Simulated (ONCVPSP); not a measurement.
# Ac: generating and testing an ONCV potential

Do these settings give a usable potential? It is generated, then checked for transferability, scattering, ghosts and hardness.

Method: ONCVPSP 4.0.1, PBEsol, scalar-relativistic.

### Step 1. Starting point

The settings as typed:

| Quantity | Value |
| --- | --- |
| element | actinium (Ac, Z = 89) |
| type | optimised norm-conserving Vanderbilt (ONCV) |
| frozen core | [Xe] 4f14 |
| valence charge | 21 |
| reference configuration | 5d10 6s2 6p6 6d1 7s2 |
| partial waves | 6s+7s: rc 2.25 bohr, ncon 3, nbas 6, qcut 4.9 1/bohr, 2 projectors; 6p: rc 2.70 bohr, ncon 4, nbas 7, qcut 4.1 1/bohr, 1 projector; 5d+6d: rc 1.45 bohr, ncon 4, nbas 9, qcut 9.6 1/bohr, 2 projectors; f scattering state at 0.21 Ha: rc 2.50 bohr, ncon 3, nbas 8, qcut 4.1 1/bohr, 1 projector |
| local potential | polynomial inside 0.95 bohr (lpopt 3, dvloc0 0 Ha) |
| core correction | Teter function, fcfact 4.75, rcfact 1.2 |

An earlier all-electron run gives the scale for the radii.

All-electron outer shells of the reference configuration (PBEsol, scalar-relativistic, ld1.x):

```tsv
shell	level (eV)	outermost node (bohr)	outermost maximum (bohr)
5p	-175.06	0.43	0.75
5d	-80.10	0.45	0.86
6s	-40.65	0.83	1.45
6p	-20.14	0.95	1.75
7s	-3.97	1.90	3.76
6d	-2.27	1.17	2.65
7p	-1.16	2.40	5.20
```

### Step 2. Generating the potential

Input file Ac.dat:

```
# ATOM AND REFERENCE CONFIGURATION
# atsym  z   nc   nv     iexc    psfile
  Ac 89.00   12    5  -116133      upf
#
#   n    l    f
    1    0    2.00
    2    0    2.00
    2    1    6.00
    3    0    2.00
    3    1    6.00
    3    2   10.00
    4    0    2.00
    4    1    6.00
    4    2   10.00
    4    3   14.00
    5    0    2.00
    5    1    6.00
    5    2   10.00
    6    0    2.00
    6    1    6.00
    6    2    1.00
    7    0    2.00
#
# PSEUDOPOTENTIAL AND OPTIMIZATION
# lmax
    3
#
#   l,   rc,      ep,       ncon, nbas, qcut
    0    2.25    0.00    3    6    4.90
    1    2.70    0.00    4    7    4.10
    2    1.45    0.00    4    9    9.60
    3    2.50    0.21    3    8    4.10
#
# LOCAL POTENTIAL
# lloc, lpopt,  rc(5),   dvloc0
    4    3    0.95    0.00
#
# VANDERBILT-KLEINMAN-BYLANDER PROJECTORs
# l, nproj, debl
    0    2    1.20
    1    1    1.60
    2    2    3.50
    3    1    2.90
#
# MODEL CORE CHARGE
# icmod, fcfact, rcfact
    3    4.75    1.20
#
# LOG DERIVATIVE ANALYSIS
# epsh1, epsh2, depsh
   -4.00    5.00    0.02
#
# OUTPUT GRID
# rlmax, drl
    6.00    0.01
#
# TEST CONFIGURATIONS
# ncnf
    4
# nvcnf
#   n    l    f
    5
    5    2   10.00
    6    0    2.00
    6    1    6.00
    6    2    1.00
    7    0    1.00
#
    5
    5    2   10.00
    6    0    2.00
    6    1    6.00
    6    2    1.00
    7    0    0.00
#
    5
    5    2   10.00
    6    0    2.00
    6    1    6.00
    6    2    0.00
    7    0    0.00
#
    6
    5    2   10.00
    6    0    2.00
    6    1    6.00
    6    2    1.00
    7    0    0.00
    7    1    1.00
#
```

Started as:

```console
oncvpsp.x < Ac.dat > Ac.out
```

The output, Ac.out (without the consistency checks and plot data):

```text
ONCVPSP  (Optimized Norm-Conservinng Vanderbilt PSeudopotential)
scalar-relativistic version 4.0.1

#   n    l    f        energy (Ha)
    1    0    2.00    -3.9354695E+03
    2    0    2.00    -7.2652472E+02
    2    1    6.00    -6.0986953E+02
    3    0    2.00    -1.8116490E+02
    3    1    6.00    -1.4851409E+02
    3    2   10.00    -1.1880359E+02
    4    0    2.00    -4.5000076E+01
    4    1    6.00    -3.4325650E+01
    4    2   10.00    -2.3116362E+01
    4    3   14.00    -1.1053732E+01
    5    0    2.00    -9.6560919E+00
    5    1    6.00    -6.4333917E+00
    5    2   10.00    -2.9436261E+00
    6    0    2.00    -1.4937808E+00
    6    1    6.00    -7.4011725E-01
    6    2    1.00    -8.3420637E-02
    7    0    2.00    -1.4605582E-01

Reference configufation results
  iterations    23
  all-electron total energy (Ha)   -2.56974433D+04

Begin loop to  construct optimized pseudo wave functions
and semi-local pseudopoentials for all angular momenta

Calculating optimized projector #   1

 for l=   0

    Fraction of norm inside rc  0.895614
    Optimizing pswf for qcut=   4.90 a_B^-1,  ecut=  12.01 Ha
    Residual kinetic energy error=  1.57D-05 Ha

    Energy error per electron        Cutoff
         Ha          eV             Ha
         0.01000     0.27211        6.87
         0.00100     0.02721        8.97
         0.00010     0.00272       10.80
         0.00001     0.00027       17.99

Calculating optimized projector #   2

 for l=   0

    Fraction of norm inside rc  0.054440
    Optimizing pswf for qcut=   4.90 a_B^-1,  ecut=  12.01 Ha
    Residual kinetic energy error=  8.93D-06 Ha

    Energy error per electron        Cutoff
         Ha          eV             Ha
         0.01000     0.27211        5.57
         0.00100     0.02721        8.36
         0.00010     0.00272       10.35
         0.00001     0.00027       12.06

Calculating optimized projector #   1

 for l=   1

    Fraction of norm inside rc  0.865164
    Optimizing pswf for qcut=   4.10 a_B^-1,  ecut=   8.39 Ha
    Residual kinetic energy error=  6.21D-05 Ha

    Energy error per electron        Cutoff
         Ha          eV             Ha
         0.01000     0.27211        2.82
         0.00100     0.02721        5.03
         0.00010     0.00272        7.90
         0.00001     0.00027       18.72

Calculating optimized projector #   1

 for l=   2

    Fraction of norm inside rc  0.919182
    Optimizing pswf for qcut=   9.60 a_B^-1,  ecut=  46.04 Ha
    Residual kinetic energy error=  7.63D-06 Ha

    Energy error per electron        Cutoff
         Ha          eV             Ha
         0.01000     0.27211       30.12
         0.00100     0.02721       36.27
         0.00010     0.00272       41.29
         0.00001     0.00027       45.56

Calculating optimized projector #   2

 for l=   2

    Fraction of norm inside rc  0.032874
    Optimizing pswf for qcut=   9.60 a_B^-1,  ecut=  46.04 Ha
    Residual kinetic energy error=  1.34D-06 Ha

    Energy error per electron        Cutoff
         Ha          eV             Ha
         0.01000     0.27211       23.27
         0.00100     0.02721       31.07
         0.00010     0.00272       37.27
         0.00001     0.00027       42.33

WARNING wellstate: localized bound state found for n= 5 l= 3
WARNING this state with energy  0.00019188
WARNING will be used for the first projector

Calculating optimized projector #   1

 for l=   3

    Fraction of norm inside rc  0.720036
    Optimizing pswf for qcut=   4.10 a_B^-1,  ecut=   8.41 Ha
    Residual kinetic energy error=  3.49D-02 Ha

    Energy error per electron        Cutoff
         Ha          eV             Ha
         0.01000     0.27211       19.22
         0.00100     0.02721       55.48

Construct Vanderbilt / Kleinmman-Bylander projectors

B matrix Hermiticity error, ll=   0
   1   2    1.1468E-04

  Orthonormal projector coefficients  1.3573E+01  9.6792E-01

B matrix Hermiticity error, ll=   2
   1   2    4.2470E-04

  Orthonormal projector coefficients  7.2616E+00  1.4280E+00

Model core correction analysis
  based on d2Exc/dn_idn_j

d2excae - all-electron derivatives

   -2.420056D-02   -9.339212D-03   -4.753278D-03   -9.621847D-04
   -8.546189D-04
   -9.339028D-03   -2.311554D-02   -1.861756D-02   -4.881990D-03
   -1.620801D-03
   -4.753224D-03   -1.861753D-02   -2.023226D-02   -9.508266D-03
   -3.407742D-03
   -9.621876D-04   -4.881951D-03   -9.508121D-03   -1.632200D-02
   -1.605759D-02
   -8.546277D-04   -1.620743D-03   -3.407307D-03   -1.605302D-02
   -2.179172D-02

d2excps - pseudofunction derivatives with no core correction

   -3.776996D-02   -1.442097D-02   -7.855548D-03   -1.655726D-03
   -1.396316D-03
   -1.442101D-02   -2.246550D-02   -1.862186D-02   -5.062851D-03
   -1.558194D-03
   -7.855626D-03   -1.862190D-02   -1.948089D-02   -9.380823D-03
   -3.478285D-03
   -1.655773D-03   -5.062834D-03   -9.380659D-03   -1.635415D-02
   -1.606647D-02
   -1.396350D-03   -1.558129D-03   -3.477850D-03   -1.606191D-02
   -2.178297D-02

rms 2nd derivative error    3.210492E-03

rmatch, rhocmatch    0.8359   21.6514

Teter function model core charge with specified parameters

d2excps - pseudofunction derivatives with core correction

   -2.907209D-02   -1.301140D-02   -7.262474D-03   -1.192642D-03
   -1.217540D-03
   -1.301133D-02   -2.231207D-02   -1.857383D-02   -4.993160D-03
   -1.532910D-03
   -7.262505D-03   -1.857387D-02   -1.947264D-02   -9.352972D-03
   -3.468505D-03
   -1.192652D-03   -4.993144D-03   -9.352808D-03   -1.632764D-02
   -1.605762D-02
   -1.217560D-03   -1.532844D-03   -3.468070D-03   -1.605306D-02
   -2.177941D-02

rms 2nd derivative error    1.612293E-03

Pseudoatom total energy -159.328396

Diagnostic tests using Vanderbilt-Kleinman-Bylander pseudopotentials
  1 or more projectors used as specified by nproj input data

   l    rcore       rmatch      e in        delta e   norm test  slope test

   0   2.2564432   2.3249537  -1.4937808   0.0000125   1.0001304   1.0001390
   0   2.2564432   2.3249537  -0.1460558   0.0000018   1.0000325   1.0000297

   1   2.7000004   2.7819783  -0.7401172  -0.0000007   0.9999980   1.0000016

   2   1.4580480   1.5023175  -2.9436261   0.0000091   1.0002739   1.0002994
   2   1.4580480   1.5023175  -0.0834206   0.0000180   1.0001655   1.0001363

   3   2.5129744   2.5892737   0.0001919  -0.0004872   0.9994292   0.9994292

 Testing for bound ghosts
   n   l    E NL Schr. Eq   E Basis Diag.   E Cutoff

       0                      -11.475058     25.18  WARNING - GHOST(-)
   1   0       -1.493768       -1.493662     25.18
   2   0       -0.146054       -0.113966     25.18

       1                       -5.918050     21.37  WARNING - GHOST(-)
   2   1       -0.740118       -0.740085     21.37

   3   2       -2.943617       -2.943615    209.45
   4   2       -0.083403        0.049721    209.45

       3                       -1.496621     46.90  WARNING - GHOST(-)
   4   3       -0.000332        0.004427     46.90

 Testing for highly-localized positive-energy ghosts
       l    <radius>/rc     E Basis Diag.   E Cutoff

Test configuration 0

   n   l     f        eae           eps        diff
   1   0  2.0000-3935.46954527
   2   0  2.0000 -726.52471717
   2   1  6.0000 -609.86952548
   3   0  2.0000 -181.16489511
   3   1  6.0000 -148.51408653
   3   2 10.0000 -118.80358663
   4   0  2.0000  -45.00007590
   4   1  6.0000  -34.32564960
   4   2 10.0000  -23.11636200
   4   3 14.0000  -11.05373150
   5   0  2.0000   -9.65609187
   5   1  6.0000   -6.43339171
   5   2 10.0000   -2.94362608   -2.94361701    9.07D-06
   6   0  2.0000   -1.49378079   -1.49376831    1.25D-05
   6   1  6.0000   -0.74011725   -0.74011792   -6.72D-07
   6   2  1.0000   -0.08342064   -0.08340259    1.80D-05
   7   0  2.0000   -0.14605582   -0.14605398    1.84D-06

    Total energies and differences
      AE_ref= -2.56974433D+04  AE_tst= -2.56974433D+04  dif=  0.00D+00
      PS_ref= -1.59328396D+02  PS_tst= -1.59328396D+02  dif= -8.53D-14
      PSP excitation error=  8.53D-14

Test configuration 1

   n   l     f        eae           eps        diff
   1   0  2.0000-3935.68504656
   2   0  2.0000 -726.73965718
   2   1  6.0000 -610.08446339
   3   0  2.0000 -181.37986086
   3   1  6.0000 -148.72905089
   3   2 10.0000 -119.01851887
   4   0  2.0000  -45.21501683
   4   1  6.0000  -34.54057355
   4   2 10.0000  -23.33126348
   4   3 14.0000  -11.26863159
   5   0  2.0000   -9.87072812
   5   1  6.0000   -6.64789949
   5   2 10.0000   -3.15780816   -3.15788389   -7.57D-05
   6   0  2.0000   -1.70698800   -1.70706363   -7.56D-05
   6   1  6.0000   -0.95213444   -0.95210573    2.87D-05
   6   2  1.0000   -0.27475934   -0.27471652    4.28D-05
   7   0  1.0000   -0.32005255   -0.32006376   -1.12D-05

    Total energies and differences
      AE_ref= -2.56974433D+04  AE_tst= -2.56972118D+04  dif=  2.31D-01
      PS_ref= -1.59328396D+02  PS_tst= -1.59096893D+02  dif=  2.32D-01
      PSP excitation error= -6.95D-05

Test configuration 2

   n   l     f        eae           eps        diff
   1   0  2.0000-3935.93592602
   2   0  2.0000 -726.98979109
   2   1  6.0000 -610.33458763
   3   0  2.0000 -181.62997802
   3   1  6.0000 -148.97916289
   3   2 10.0000 -119.26859974
   4   0  2.0000  -45.46502090
   4   1  6.0000  -34.79054155
   4   2 10.0000  -23.58119312
   4   3 14.0000  -11.51855450
   5   0  2.0000  -10.12007483
   5   1  6.0000   -6.89698598
   5   2 10.0000   -3.40630549   -3.40645718   -1.52D-04
   6   0  2.0000   -1.95325664   -1.95338359   -1.27D-04
   6   1  6.0000   -1.19506475   -1.19493399    1.31D-04
   6   2  1.0000   -0.48996283   -0.48988615    7.67D-05

    Total energies and differences
      AE_ref= -2.56974433D+04  AE_tst= -2.56967988D+04  dif=  6.44D-01
      PS_ref= -1.59328396D+02  PS_tst= -1.58683764D+02  dif=  6.45D-01
      PSP excitation error= -2.00D-04

Test configuration 3

psatom: WARNING lschvkbb convergence error n,l,iter=   4   2   4
ea(ii),et,emin,emax -9.014200E-02 -9.915620E-02 -9.915620E-02 -9.915620E-02
run_config: WARNING for fully non-local PS atom, stg. 1
 WARNING no output for configuration 4

Test configuration 4

psatom: WARNING lschvkbb convergence error n,l,iter=   3   1   2
ea(ii),et,emin,emax -3.486044E-01 -3.834648E-01 -3.834648E-01 -3.834648E-01
run_config: WARNING for fully non-local PS atom, stg. 2
 WARNING no output for configuration 5
```

It took 7.7 s on 1 thread of Intel Xeon Platinum 8259CL at 2.50GHz, shared host.

The projector energies used in the f channel were 0.000 Ha; the program set a typed value aside.

All-electron and pseudo partial waves u(r) = r·R(r), from the program's wave files:

```
r (bohr)    5d AE   5d PS
   0.135   0.2433  0.0211
   0.270  -0.6323  0.1491
   0.405  -0.2618  0.4119
   0.540   0.4785  0.7404
   0.675   0.9813  1.0188
   0.810   1.1742  1.1599
   0.945   1.1542  1.1482
   1.080   1.0251  1.0268
   1.215   0.8576  0.8586
   1.350   0.6906  0.6905
   1.485   0.5421  0.5419
   1.620   0.4177  0.4176
   1.755   0.3176  0.3175
   1.890   0.2390  0.2389
   2.025   0.1784  0.1784
   2.160   0.1324  0.1323
   2.295   0.0977  0.0977
   2.430   0.0718  0.0718
   2.565   0.0526  0.0526
   2.700   0.0385  0.0385
   2.835   0.0281  0.0281
   2.970   0.0204  0.0204
   3.105   0.0149  0.0149
   3.240   0.0108  0.0108
   3.375   0.0078  0.0078
   3.510   0.0057  0.0057
```

Densities times 4π (e/bohr³); a dash where the program caps the true core:

```
r (bohr)  pseudo valence  true core  model core
   0.135          0.4958          –       97.11
   0.405           11.14          –       60.91
   0.675           24.43      53.96       22.87
   0.945           17.08      11.26       4.522
   1.215           7.555      1.846      0.3242
   1.485            3.64     0.2598   0.0002673
   1.755           2.073    0.03416    0.001585
   2.025           1.234   0.004379   4.063e-06
   2.295          0.7212  0.0005552   6.589e-05
   2.565          0.4208  7.022e-05   2.567e-06
   2.835          0.2566  8.929e-06    5.46e-06
   3.105          0.1675  1.127e-06           0
   3.375          0.1166  1.699e-07           0
```

### Step 3. Transferability, from the output's test configurations

2 tests gave no usable energy difference (5d10 6s2 6p6 6d0 7s0; 5d10 6s2 6p6 6d1 7s0 7p1).

The tests as a table, with energies relative to 5d10 6s2 6p6 6d1 7s2.

| valence configuration | charge | ΔE all-electron (eV) | error AE − PS (meV) |
| --- | --- | --- | --- |
| 5d10 6s2 6p6 6d1 7s1 | +1 | 6.298 | -1.9 |
| 5d10 6s2 6p6 6d1 7s0 | +2 | 17.536 | -5.4 |

### Step 4. Logarithmic derivatives

Taken from the files of the generation run. The phase is arctan(r·R′/R) of the radial function R, unwrapped, with energies in Ha. A pole is an energy at which the radial function vanishes at the test radius. The pseudo phase is shifted by a multiple of π to meet the all-electron one at the reference energy. Levels narrower than the energy grid can be missing from the poles. The last column is the largest difference on the grid between −0.5 and +0.5 Ha.

| channel | radius (bohr) | reference (Ha) | poles AE | poles PS | window around the reference with phases within 0.05 rad (Ha) | largest difference near zero (rad) |
| --- | --- | --- | --- | --- | --- | --- |
| s | 2.28 | -0.15 | -1.05, 4.58 | -1.05, 3.86 | below 3.9 | 0.000 |
| p | 2.73 | -0.74 | -0.41, 3.36 | -0.41, 2.21 | below 0.3 | 0.059 |
| d | 1.48 | -0.08 | -2.19 | -2.19 | the whole range | 0.000 |
| f | 2.54 | 0.00 | 0.25, 3.27 | -1.49, 0.28 | -0.2 to 0.4 | 0.060 |

Phases (rad) along the scan:

```
E (Ha)    f AE    f PS    p AE    p PS
 -3.98   1.412   4.545   1.406   1.406
 -3.50   1.400   4.531   1.390   1.389
 -3.02   1.385   4.513   1.367   1.367
 -2.54   1.366   4.488   1.334   1.334
 -2.06   1.339   4.445   1.278   1.276
 -1.58   1.299   3.857   1.146   1.142
 -1.10   1.227   1.273   0.341   0.327
 -0.62   1.045   1.086  -1.428  -1.428
 -0.14  -0.434  -0.402  -1.681  -1.691
  0.34  -1.646  -1.610  -1.867  -1.926
  0.82  -2.014  -1.824  -2.354  -3.056
  1.30  -3.215  -2.041  -3.949  -4.395
  1.78  -4.301  -2.494  -4.439  -4.617
  2.26  -4.538  -3.464  -4.580  -4.722
  2.74  -4.641  -4.108  -4.652  -4.826
  3.22  -4.707  -4.352  -4.700  -5.069
  3.70  -4.765  -4.469  -4.742  -6.962
  4.18  -4.835  -4.537  -4.786  -7.620
  4.66  -4.963  -4.582  -4.849  -7.739
```

### Step 5. Plane-wave cutoff and ghosts

From the same output: the cutoffs (Ha) at which the residual kinetic energy of the hardest occupied pseudo-wave falls to 1 and 0.1 mHa per electron are 36 Ha and 41 Ha.

The program's own ghost test: GHOST(-) flagged for s at -312.3 eV, p at -161.0 eV, f at -40.7 eV; no localised positive-energy state flagged.

Cutoff (Ha) at which the first wave of each channel reaches a given error (Ha per electron):

```
  error    s    p     d     f
1.0e-02  6.9  2.8  30.1  19.2
3.2e-03  8.1  3.6  33.5  42.5
1.0e-03  9.0  5.0  36.3  55.5
3.2e-04  9.9  6.8  38.8  77.0
```

### Step 6. Outcome

| quantity | value |
| --- | --- |
| cutoffs for 1 and 0.1 mHa per electron, occupied waves | 36 Ha and 41 Ha |
| bound ghosts | s at -312.25 eV, p at -161.04 eV, f at -40.73 eV |
| GHOST(+) flags | none at low energy |
| largest test error (AE − PS) | -5.4 meV, for 5d10 6s2 6p6 6d1 7s0 (2 tests unsolved) |
| largest phase difference near zero energy, channels read | 0.060 rad |
| rms error of d²Exc/dn², without and with the model core | 3.21 and 1.61 mHa |
| projector energies reset by the program | f: 0.000 Ha |

What this shows: A bound ghost (s, p, f) makes it unfit for use: electrons can fall into a state that the atom doesn't have. The worst unpolarised test, 5d10 6s2 6p6 6d1 7s0, is off by 5.4 meV on 17.5 eV; by total energies transferability rates as good where solved. Atomic tests can pass in spite of a ghost, since they solve only for the levels asked. Of the tests 2 gave no usable energy difference, which is a warning in itself. The potential is hard: the looser tolerance needs 36 Ha. At the looser tolerance the 5d wave is the slowest; 6d needs 31 Ha. That counts occupied waves only; other projectors can need more. All of this concerns the isolated atom, not yet a solid.
